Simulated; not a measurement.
**AlFH4O2Si: molecular dynamics**

The plan is to follow the molecule's vibrations and see whether its bonds hold. The start is relaxed first. Runs: 100 steps of 0.25 fs under a Langevin thermostat at 3000 K; 100 steps of 0.5 fs under a Nosé-Hoover thermostat at 400 K; 100 steps of 0.5 fs at constant energy, with velocities drawn for 100 K.

All numbers below are computed with an electronic-structure code (RKS revPBE/def2-SVP).

### Step 1. The system as given

Bond lengths: Al1–F2 1.690 Å, Al1–O3 1.780 Å, O3–Si4 1.680 Å, Si4–H5 1.460 Å, Si4–H6 1.460 Å, Si4–H7 1.460 Å, Al1–O8 1.780 Å, O8–H9 1.010 Å. Angles: F2–Al1–O3 120.0°, F2–Al1–O8 120.0°, O3–Al1–O8 120.0°, Al1–O3–Si4 125.0°, O3–Si4–H5 109.5°, O3–Si4–H6 109.5°, O3–Si4–H7 109.5°, H5–Si4–H6 109.4°, H5–Si4–H7 109.4°, H6–Si4–H7 109.4°, Al1–O8–H9 109.5°.

Structure file:

```xyz
9

Al    0.0000    0.0000    0.0000
F     0.0000    0.0000    1.6900
O     1.5415    0.0000   -0.8900
Si    2.3874   -1.3760   -1.3520
H     1.4599   -2.3514   -1.9176
H     3.3882   -1.0195   -2.3535
H     3.0504   -1.9546   -0.1870
O    -1.5415    0.0000   -0.8900
H    -2.0512   -0.8467   -0.6815
```

### Step 2. Relaxing the start

Input file input.yaml:

```yaml
crystal:
  periodic: [false, false, false]
  atoms:
    - { symbol: Al, position_ang: [0.0, 0.0, 0.0] }
    - { symbol: F, position_ang: [0.0, 0.0, 1.69] }
    - { symbol: O, position_ang: [1.5415, 0.0, -0.89] }
    - { symbol: Si, position_ang: [2.3874, -1.376, -1.352] }
    - { symbol: H, position_ang: [1.4599, -2.3514, -1.9176] }
    - { symbol: H, position_ang: [3.3882, -1.0195, -2.3535] }
    - { symbol: H, position_ang: [3.0504, -1.9546, -0.187] }
    - { symbol: O, position_ang: [-1.5415, 0.0, -0.89] }
    - { symbol: H, position_ang: [-2.0512, -0.8467, -0.6815] }
basis:
  gaussian: { orbitals: def2-SVP }
hamiltonian:
  xc: revpbe
relax:
  f_tol: 0.02
  max_steps: 40
output:
  orbitals: {}
```

On the command line:

```bash
> dft run input.yaml --threads 2 --pin off --max-ram 3072MiB --backend cpu --events-out ev --progress --plain --runs-dir out
```

Standard output, cut to the lines that bear on the results:

```text
Warning: RAYON_NUM_THREADS=2 ignored (pool sized by the plan → 2); use --threads N
[...]
Functional definition: revPBE
[...]
1055 factors; their error is unknown
[...]
mean field -21340.39067912 eV, -784.2448924215 hartree, gradient 5.6e-5 eV, S^2 0.000000; 0 other end points of the search recorded, 0 dependent functions left out
[...]
reference -21340.39073332 eV, -784.2448944131 hartree; 28, 28 occupied and 70, 70 virtual orbitals, 1055 factors
relax step   1: F+E_penalty+E_count = -21340.39067912 eV  Δ(F+E_penalty+E_count) = +0.000e0 eV  max|allowed force component| = 1.413e0 eV/Å  Δτ_max = 0.0000 Å  (26 SCF iters, accepted)
[...]
relax step   4: F+E_penalty+E_count = -21340.74177982 eV  Δ(F+E_penalty+E_count) = -1.487e-1 eV  max|allowed force component| = 2.000e-1 eV/Å  Δτ_max = 0.2000 Å  (33 SCF iters, accepted)
[...]
relax step   7: F+E_penalty+E_count = -21340.84086043 eV  Δ(F+E_penalty+E_count) = -1.541e-2 eV  max|allowed force component| = 1.605e-1 eV/Å  Δτ_max = 0.2000 Å  (33 SCF iters, accepted)
[...]
relax step  10: F+E_penalty+E_count = -21340.84918946 eV  Δ(F+E_penalty+E_count) = +7.201e-5 eV  max|allowed force component| = 1.376e-1 eV/Å  Δτ_max = 0.0506 Å  (28 SCF iters, rejected (line search))
[...]
relax step  13: F+E_penalty+E_count = -21340.84947743 eV  Δ(F+E_penalty+E_count) = +7.918e-5 eV  max|allowed force component| = 3.033e-2 eV/Å  Δτ_max = 0.0080 Å  (28 SCF iters, rejected (line search))
[...]
relax step  14: F+E_penalty+E_count = -21340.84963651 eV  Δ(F+E_penalty+E_count) = -7.990e-5 eV  max|allowed force component| = 1.152e-3 eV/Å  Δτ_max = 0.0038 Å  (23 SCF iters, accepted)
1055 factors; their error is unknown
[...]
mean field -21340.84963651 eV, -784.2617587942 hartree, gradient 1.1e-5 eV, S^2 0.000000; 1 other end points of the search recorded, 0 dependent functions left out
[...]
reference -21340.84969134 eV, -784.2617608092 hartree; 28, 28 occupied and 70, 70 virtual orbitals, 1055 factors
Total energy: -21340.84969134 eV, -784.2617608092 hartree
Atom 0 at    -0.193728    -0.228073     0.037802 Å, force    -0.001152     0.000393     0.000983 eV/Å
Atom 1 at    -0.144371     0.409320     1.590251 Å, force     0.000342    -0.000211    -0.000750 eV/Å
Atom 2 at     1.220363    -0.866590    -0.647092 Å, force    -0.000019    -0.000310     0.000430 eV/Å
Atom 3 at     2.556031    -1.532833    -1.386643 Å, force    -0.000050     0.000312    -0.000656 eV/Å
Atom 4 at     2.152059    -2.706669    -2.240336 Å, force     0.000017    -0.000072    -0.000097 eV/Å
Atom 5 at     3.228215    -0.505283    -2.259517 Å, force    -0.000207    -0.000033     0.000088 eV/Å
Atom 6 at     3.540424    -2.007448    -0.349878 Å, force     0.000323    -0.000060     0.000235 eV/Å
Atom 7 at    -1.654988    -0.236355    -0.855251 Å, force     0.000419    -0.000115     0.000168 eV/Å
Atom 8 at    -2.469306     0.125731    -0.470936 Å, force     0.000328     0.000097    -0.000401 eV/Å
Dipole moment:    -0.213982     0.035152    -0.036798 e Å
```

Wall time 27 s (2 threads of Arm Neoverse V1, shared host); peak memory 0.15 GiB.

The steps of the relaxation:

| step | energy from step 1 (eV) | largest force component (eV/Å) |
| --- | --- | --- |
| 1 | 0.0000 | 1.4134 |
| 2 | -0.1560 | 1.4018 |
| 3 | -0.2024 | 1.3956 |
| 4 | -0.3511 | 0.2000 |
| 5 | -0.4075 | 0.1915 |
| 6 | -0.4348 | 0.2360 |
| 7 | -0.4502 | 0.1605 |
| 8 | -0.4561 | 0.0983 |
| 9 | -0.4586 | 0.0079 |
| 10x | -0.4585 | 0.1376 |
| 11 | -0.4587 | 0.1120 |
| 12 | -0.4589 | 0.0249 |
| 13x | -0.4588 | 0.0303 |
| 14 | -0.4590 | 0.0012 |

Step 1 is the start. 2 steps were tried and not accepted (marked x).

After: Bond lengths: Al1–F2 1.679 Å, Al1–O3 1.696 Å, O3–Si4 1.666 Å, Si4–H5 1.507 Å, Si4–H6 1.507 Å, Si4–H7 1.506 Å, Al1–O8 1.713 Å, O8–H9 0.971 Å. Angles: F2–Al1–O3 119.5°, F2–Al1–O8 120.6°, O3–Al1–O8 119.9°, Al1–O3–Si4 176.8°, O3–Si4–H5 110.4°, O3–Si4–H6 110.0°, O3–Si4–H7 110.1°, H5–Si4–H6 108.8°, H5–Si4–H7 108.6°, H6–Si4–H7 108.8°, Al1–O8–H9 120.5°.

### Step 3. Run 1

100 steps of 0.25 fs under a Langevin thermostat at 3000 K, from the relaxed start.

Input file input.yaml:

```yaml
crystal:
  periodic: [false, false, false]
  atoms:
    - { symbol: Al, position_ang: [-0.193728, -0.228073, 0.037802] }
    - { symbol: F, position_ang: [-0.144371, 0.40932, 1.590251] }
    - { symbol: O, position_ang: [1.220363, -0.86659, -0.647092] }
    - { symbol: Si, position_ang: [2.556031, -1.532833, -1.386643] }
    - { symbol: H, position_ang: [2.152059, -2.706669, -2.240336] }
    - { symbol: H, position_ang: [3.228215, -0.505283, -2.259517] }
    - { symbol: H, position_ang: [3.540424, -2.007448, -0.349878] }
    - { symbol: O, position_ang: [-1.654988, -0.236355, -0.855251] }
    - { symbol: H, position_ang: [-2.469306, 0.125731, -0.470936] }
basis:
  gaussian: { orbitals: def2-SVP }
hamiltonian:
  xc: revpbe
md:
  timestep: 0.25
  n_steps: 100
  ensemble: nvt_langevin
  temperature: 3000.0
  initial_velocities: maxwell_boltzmann
  seed: 660255
  friction: 0.01
```

On the command line:

```bash
> dft run input.yaml --threads 2 --pin off --max-ram 3072MiB --backend cpu --events-out ev --progress --plain --runs-dir out
```

Standard output, cut to the lines that bear on the results:

```text
Warning: RAYON_NUM_THREADS=2 ignored (pool sized by the plan → 2); use --threads N
[...]
[... 1 set-up line as earlier in the session ...]
[...]
1055 factors; their error is unknown
[...]
mean field -21340.84962496 eV, -784.2617583697 hartree, gradient 3.7e-5 eV, S^2 0.000000; 0 other end points of the search recorded, 0 dependent functions left out
[...]
reference -21340.84967972 eV, -784.2617603823 hartree; 28, 28 occupied and 70, 70 virtual orbitals, 1055 factors
md step     0: t =     0.00 fs  T =  2666.7 K  F+E_penalty+E_count = -21340.84962496 eV  E_kin = 3.102240 eV  (26 SCF iters)
[...]
md step    12: t =     3.00 fs  T =  2759.1 K  F+E_penalty+E_count = -21340.24434345 eV  E_kin = 3.209802 eV  (28 SCF iters)
[...]
md step    24: t =     6.00 fs  T =  1796.7 K  F+E_penalty+E_count = -21339.31014991 eV  E_kin = 2.090207 eV  (30 SCF iters)
[...]
md step    36: t =     9.00 fs  T =  1157.4 K  F+E_penalty+E_count = -21338.75649738 eV  E_kin = 1.346448 eV  (30 SCF iters)
[...]
md step    47: t =    11.75 fs  T =  1208.7 K  F+E_penalty+E_count = -21338.57337734 eV  E_kin = 1.406090 eV  (30 SCF iters)
md step    48: t =    12.00 fs  T =  1198.5 K  F+E_penalty+E_count = -21338.58032986 eV  E_kin = 1.394209 eV  (30 SCF iters)
```

### Step 4. The output, continued: dynamics from the start

Output, continued, cut to the lines that bear on the results:

```text
md step    49: t =    12.25 fs  T =  1198.1 K  F+E_penalty+E_count = -21338.59581270 eV  E_kin = 1.393832 eV  (30 SCF iters)
[...]
md step    62: t =    15.50 fs  T =  1580.3 K  F+E_penalty+E_count = -21339.15823597 eV  E_kin = 1.838450 eV  (30 SCF iters)
[...]
md step    75: t =    18.75 fs  T =  2030.4 K  F+E_penalty+E_count = -21339.44687734 eV  E_kin = 2.362014 eV  (28 SCF iters)
[...]
md step    88: t =    22.00 fs  T =  1934.3 K  F+E_penalty+E_count = -21339.17133235 eV  E_kin = 2.250221 eV  (30 SCF iters)
[...]
md step    99: t =    24.75 fs  T =  1625.1 K  F+E_penalty+E_count = -21338.91967155 eV  E_kin = 1.890598 eV  (31 SCF iters)
[...]
md step   100: t =    25.00 fs  T =  1582.6 K  F+E_penalty+E_count = -21338.90420830 eV  E_kin = 1.841132 eV  (29 SCF iters)
Total energy: -21338.90426200 eV, -784.1902675998 hartree
Atom 0 at    -0.273015    -0.299910     0.049853 Å, force     2.030751     0.268455     1.592231 eV/Å
Atom 1 at     0.032721     0.402025     1.694450 Å, force    -1.326085    -0.743098    -2.305922 eV/Å
Atom 2 at     1.318305    -0.978076    -0.258327 Å, force     0.196583    -0.225755    -1.294751 eV/Å
Atom 3 at     2.613961    -1.482504    -1.390931 Å, force    -3.798475     2.361757     1.342678 eV/Å
Atom 4 at     1.746860    -1.763389    -2.669982 Å, force     0.970891    -0.986208     0.504920 eV/Å
Atom 5 at     3.045155    -0.057585    -1.937603 Å, force     0.887007    -1.126919     0.635857 eV/Å
Atom 6 at     3.229601    -2.432169    -0.318879 Å, force     0.494071     0.269278    -1.422119 eV/Å
Atom 7 at    -1.672146    -0.472896    -0.955529 Å, force    -0.665331     1.244567    -1.931935 eV/Å
Atom 8 at    -2.001293    -0.089754    -1.872947 Å, force     1.210589    -1.062076     2.879039 eV/Å
Dipole moment:     0.012495    -0.114007    -0.727779 e Å
```

It took 2.7 min on 2 threads of Arm Neoverse V1, shared host; peak memory 0.13 GiB.

### Step 5. Frames and traces

One step in 4; energies are changes from step 0:

| time (fs) | T (K) | potential energy change (meV/atom) |
| --- | --- | --- |
| 0.0 | 2667 | 0.0 |
| 1.0 | 2912 | 10.2 |
| 2.0 | 2754 | 36.9 |
| 3.0 | 2759 | 67.3 |
| 4.0 | 2653 | 96.5 |
| 5.0 | 2269 | 131.6 |
| 6.0 | 1797 | 171.1 |
| 7.0 | 1717 | 203.7 |
| 8.0 | 1363 | 223.8 |
| 9.0 | 1157 | 232.6 |
| 10.0 | 1143 | 238.9 |
| 11.0 | 1137 | 248.6 |
| 12.0 | 1198 | 252.1 |
| 13.0 | 1301 | 236.9 |
| 14.0 | 1382 | 210.1 |
| 15.0 | 1428 | 194.2 |
| 16.0 | 1663 | 182.5 |
| 17.0 | 2036 | 170.1 |
| 18.0 | 2151 | 158.2 |
| 19.0 | 1909 | 156.6 |
| 20.0 | 1792 | 164.1 |
| 21.0 | 1935 | 178.8 |
| 22.0 | 1934 | 186.5 |
| 23.0 | 1816 | 192.8 |
| 24.0 | 1647 | 206.1 |
| 25.0 | 1583 | 216.2 |

time (fs), T (K) and a bar:
```
      0.0       2667 ##########################
      1.0       2912 ##############################
      2.2       2789 ############################
      3.2       2762 ###########################
      4.2       2664 ##########################
      5.5       2105 ################
      6.5       1768 ##########
      7.5       1405 ####
      8.8       1201 #
      9.8       1161 
     10.8       1159 
     12.0       1198 #
     13.0       1301 ##
     14.2       1449 #####
     15.2       1576 #######
     16.2       1796 ###########
     17.5       2077 ################
     18.5       2085 ################
     19.5       1846 ############
     20.8       1882 ############
     21.8       1921 #############
     22.8       1981 ##############
     24.0       1647 ########
     25.0       1583 #######
```

### Step 6. Frames from the trajectory

Positions (Å) and forces (eV/Å):

```xyz
9
time_fs=3.0 T=2759 dE=0.6053
Al   -0.223   -0.229    0.016    0.785    0.345    1.631
F    -0.102    0.439    1.656   -0.323   -0.763   -2.084
O     1.240   -0.930   -0.587   -1.221    0.870    0.494
Si    2.536   -1.503   -1.401    2.239    0.885    0.420
H     2.237   -2.641   -2.141   -1.004   -1.815   -1.651
H     3.412   -0.574   -2.244   -0.764    0.262    0.073
H     3.633   -2.092   -0.581    0.045    0.092    0.819
O    -1.678   -0.266   -0.910    2.765   -1.343   -0.745
H    -2.398    0.194   -0.567   -2.521    1.468    1.042
9
time_fs=6.2 T=1799 dE=1.6195
Al   -0.260   -0.228   -0.005    1.585    0.411    2.650
F    -0.057    0.461    1.723   -0.661   -1.146   -3.260
O     1.254   -0.980   -0.534   -1.915    1.439    0.846
Si    2.528   -1.474   -1.405    3.914   -1.219   -0.667
H     2.273   -2.710   -2.092   -1.080   -0.770   -1.244
H     3.572   -0.653   -2.256   -1.506    0.416    0.302
H     3.773   -2.226   -0.798   -0.772    0.715    0.994
O    -1.702   -0.308   -0.963   -1.667    2.112    1.147
H    -2.465    0.363   -0.683    2.102   -1.958   -0.769
9
time_fs=9.5 T=1187 dE=2.1189
Al   -0.285   -0.237   -0.012    1.804    0.348    2.821
F    -0.019    0.474    1.762   -0.919   -1.274   -3.667
O     1.262   -1.013   -0.477   -1.762    1.554    0.634
Si    2.535   -1.448   -1.400    2.951   -4.383   -0.998
H     2.209   -2.826   -2.125   -0.479    1.379   -0.128
H     3.575   -0.695   -2.204   -1.058    1.022   -0.128
H     3.837   -2.330   -0.864   -1.312    1.127    0.814
O    -1.727   -0.342   -0.996    0.068    1.199    0.740
H    -2.391    0.400   -0.891    0.707   -0.973   -0.088
9
time_fs=12.5 T=1231 dE=2.2266
Al   -0.304   -0.248   -0.015    2.120    0.234    2.861
F     0.000    0.475    1.780   -1.100   -1.296   -3.773
O     1.278   -1.020   -0.419   -1.400    1.483    0.210
Si    2.551   -1.439   -1.395    0.998   -5.070   -0.207
H     2.070   -2.799   -2.174    0.025    1.754    0.073
H     3.504   -0.637   -2.159   -0.346    1.342   -0.510
H     3.775   -2.399   -0.848   -1.175    1.246    0.568
O    -1.739   -0.374   -1.016    2.978   -2.345    1.070
H    -2.262    0.376   -1.101   -2.099    2.651   -0.293
9
time_fs=15.5 T=1580 dE=1.6914
Al   -0.315   -0.261   -0.008    2.671    0.292    2.995
F     0.013    0.468    1.787   -1.232   -1.268   -3.709
O     1.293   -1.017   -0.365   -1.031    1.220   -0.259
Si    2.570   -1.442   -1.391   -0.589   -3.073    0.209
H     1.959   -2.598   -2.272    0.261    1.083   -0.089
H     3.424   -0.481   -2.134   -0.307    0.697   -0.116
H     3.620   -2.401   -0.758   -0.391    0.833    0.339
O    -1.726   -0.412   -1.021   -0.671    2.450   -0.200
H    -2.248    0.447   -1.295    1.289   -2.233    0.830
9
time_fs=18.8 T=2030 dE=1.4027
Al   -0.316   -0.275   -0.003    2.969    0.310    3.037
F     0.023    0.445    1.770   -1.348   -1.172   -3.512
O     1.305   -1.006   -0.307   -0.532    0.666   -0.984
Si    2.593   -1.460   -1.390   -1.667    0.730    0.389
H     1.916   -2.305   -2.440    0.240    0.019   -0.254
H     3.310   -0.240   -2.153   -0.471   -1.004    0.895
H     3.433   -2.391   -0.569    0.436    0.252   -0.091
O    -1.712   -0.434   -1.012   -0.219    1.431   -0.357
H    -2.119    0.349   -1.498    0.592   -1.231    0.877
9
time_fs=22.0 T=1934 dE=1.6783
Al   -0.299   -0.287    0.020    2.649    0.298    2.518
F     0.030    0.421    1.739   -1.391   -1.024   -3.096
O     1.316   -0.991   -0.274   -0.239    0.254   -1.231
Si    2.610   -1.475   -1.390   -2.993    2.497    0.560
H     1.810   -2.001   -2.585    0.699   -0.514    0.174
H     3.180   -0.070   -2.086    0.057   -1.703    1.053
H     3.282   -2.396   -0.409    0.717   -0.016   -0.695
O    -1.694   -0.457   -0.990    0.974   -0.692    1.625
H    -2.021    0.117   -1.664   -0.472    0.900   -0.909
9
time_fs=25.0 T=1583 dE=1.9454
Al   -0.273   -0.300    0.050    2.031    0.269    1.592
F     0.033    0.402    1.694   -1.326   -0.743   -2.306
O     1.318   -0.978   -0.258    0.197   -0.226   -1.295
Si    2.614   -1.482   -1.391   -3.799    2.362    1.343
H     1.747   -1.763   -2.670    0.971   -0.986    0.505
H     3.045   -0.058   -1.938    0.887   -1.127    0.636
H     3.230   -2.432   -0.319    0.494    0.269   -1.422
O    -1.672   -0.473   -0.956   -0.665    1.245   -1.932
H    -2.001   -0.090   -1.873    1.211   -1.062    2.879
```

Reading of run 1. Against a set 3000 K the second half averages 1747 K with a spread of 246 K; 188 meV/atom has gone into potential energy, and a thermostat that acts over some 100 fs has not made it up in 25 fs. The bonding pattern survives the run.

### Step 7. Run 2

100 steps of 0.5 fs under a Nosé-Hoover thermostat at 400 K, from the relaxed start.

Edit input.yaml of step 3 so:

```diff
@@ -17,8 +17,7 @@
 md:
-  timestep: 0.25
+  timestep: 0.5
   n_steps: 100
-  ensemble: nvt_langevin
-  temperature: 3000.0
+  ensemble: nvt_nose_hoover
+  temperature: 400.0
   initial_velocities: maxwell_boltzmann
-  seed: 660255
-  friction: 0.01
+  seed: 396197
```

On the command line:

```bash
> dft run input.yaml --threads 2 --pin off --max-ram 3072MiB --backend cpu --events-out ev --progress --plain --runs-dir out
```

Standard output, cut to the lines that bear on the results:

```text
Warning: RAYON_NUM_THREADS=2 ignored (pool sized by the plan → 2); use --threads N
[...]
[... 1 set-up line as earlier in the session ...]
[...]
1055 factors; their error is unknown
[...]
mean field -21340.84962496 eV, -784.2617583697 hartree, gradient 3.7e-5 eV, S^2 0.000000; 0 other end points of the search recorded, 0 dependent functions left out
[...]
reference -21340.84967972 eV, -784.2617603823 hartree; 28, 28 occupied and 70, 70 virtual orbitals, 1055 factors
md step     0: t =     0.00 fs  T =   400.0 K  F+E_penalty+E_count = -21340.84962496 eV  E_kin = 0.361928 eV  conserved = -21340.48769696 eV  (26 SCF iters)
[...]
md step    12: t =     6.00 fs  T =   201.1 K  F+E_penalty+E_count = -21340.66869186 eV  E_kin = 0.181953 eV  conserved = -21340.48685306 eV  (30 SCF iters)
[...]
md step    24: t =    12.00 fs  T =   120.7 K  F+E_penalty+E_count = -21340.59560689 eV  E_kin = 0.109247 eV  conserved = -21340.48690910 eV  (31 SCF iters)
[...]
md step    36: t =    18.00 fs  T =   292.4 K  F+E_penalty+E_count = -21340.74972613 eV  E_kin = 0.264600 eV  conserved = -21340.48734399 eV  (30 SCF iters)
[...]
md step    48: t =    24.00 fs  T =   282.5 K  F+E_penalty+E_count = -21340.73741198 eV  E_kin = 0.255638 eV  conserved = -21340.48696277 eV  (29 SCF iters)
md step    49: t =    24.50 fs  T =   269.5 K  F+E_penalty+E_count = -21340.72533679 eV  E_kin = 0.243830 eV  conserved = -21340.48693699 eV  (29 SCF iters)
```

### Step 8. More of the same log: dynamics from the start

Output, continued, cut to the lines that bear on the results:

```text
md step    50: t =    25.00 fs  T =   258.9 K  F+E_penalty+E_count = -21340.71555047 eV  E_kin = 0.234219 eV  conserved = -21340.48699734 eV  (29 SCF iters)
[...]
md step    62: t =    31.00 fs  T =   178.6 K  F+E_penalty+E_count = -21340.64083127 eV  E_kin = 0.161622 eV  conserved = -21340.48735945 eV  (29 SCF iters)
[...]
md step    74: t =    37.00 fs  T =   203.3 K  F+E_penalty+E_count = -21340.65989269 eV  E_kin = 0.183946 eV  conserved = -21340.48683189 eV  (31 SCF iters)
[...]
md step    86: t =    43.00 fs  T =   270.9 K  F+E_penalty+E_count = -21340.71643298 eV  E_kin = 0.245098 eV  conserved = -21340.48712107 eV  (31 SCF iters)
[...]
md step    98: t =    49.00 fs  T =   258.9 K  F+E_penalty+E_count = -21340.69905355 eV  E_kin = 0.234225 eV  conserved = -21340.48697985 eV  (29 SCF iters)
[...]
Total energy: -21340.67906995 eV, -784.2554905888 hartree
Atom 0 at    -0.186293    -0.217052     0.048173 Å, force     2.217940    -0.440452     0.387896 eV/Å
Atom 1 at    -0.229038     0.467645     1.551920 Å, force    -0.019162     0.378673     0.744106 eV/Å
Atom 2 at     1.315491    -0.856222    -0.479180 Å, force     0.168921     0.179095    -0.306449 eV/Å
Atom 3 at     2.511397    -1.531671    -1.453859 Å, force    -1.136540    -0.278412    -0.585926 eV/Å
Atom 4 at     1.855514    -2.197558    -2.697689 Å, force     0.311542     0.412668     0.474819 eV/Å
Atom 5 at     3.571251    -0.580427    -1.924571 Å, force    -0.069179     0.240701     0.075891 eV/Å
Atom 6 at     3.151676    -2.624558    -0.708101 Å, force     0.372979    -0.408727     0.382730 eV/Å
Atom 7 at    -1.567190    -0.321029    -0.849304 Å, force    -2.759443     0.432555    -0.508649 eV/Å
Atom 8 at    -2.390120     0.061583    -0.432177 Å, force     0.912942    -0.516101    -0.664419 eV/Å
Dipole moment:    -0.244493     0.101409    -0.059076 e Å
```

Wall time 2.7 min (2 threads of Arm Neoverse V1, shared host); peak memory 0.13 GiB.

### Step 9. Frames and traces

The trajectory, every 6 steps (energies from step 0):

| time (fs) | T (K) | potential energy change (meV/atom) | conserved energy change (meV/atom) |
| --- | --- | --- | --- |
| 0.0 | 400 | 0.0 | 0.00 |
| 3.0 | 314 | 8.7 | 0.07 |
| 6.0 | 201 | 20.1 | 0.09 |
| 9.0 | 135 | 26.7 | 0.05 |
| 12.0 | 121 | 28.2 | 0.09 |
| 15.0 | 216 | 18.7 | 0.08 |
| 18.0 | 292 | 11.1 | 0.04 |
| 21.0 | 323 | 8.2 | 0.04 |
| 24.0 | 283 | 12.5 | 0.08 |
| 27.0 | 213 | 19.5 | 0.06 |
| 30.0 | 184 | 22.6 | 0.04 |
| 33.0 | 142 | 27.0 | 0.11 |
| 36.0 | 189 | 22.4 | 0.06 |
| 39.0 | 258 | 15.7 | 0.02 |
| 42.0 | 250 | 16.8 | 0.10 |
| 45.0 | 290 | 13.1 | 0.06 |
| 48.0 | 285 | 14.0 | 0.04 |
| 50.0 | 238 | 19.0 | 0.11 |

time (fs), T (K) and a bar:
```
      0.0        400 ##############################
      2.0        344 ########################
      4.5        265 #################
      6.5        185 #########
      8.5        147 #####
     11.0         96 
     13.0        159 ######
     15.0        216 ############
     17.5        288 ###################
     19.5        294 ####################
     21.5        330 #######################
     24.0        283 ##################
     26.0        240 ##############
     28.5        177 ########
     30.5        184 #########
     32.5        147 #####
     35.0        174 ########
     37.0        203 ###########
     39.0        258 ################
     41.5        246 ###############
     43.5        282 ##################
     45.5        288 ###################
     48.0        285 ###################
     50.0        238 ##############
```

(Part 1 of 2 ends here.)
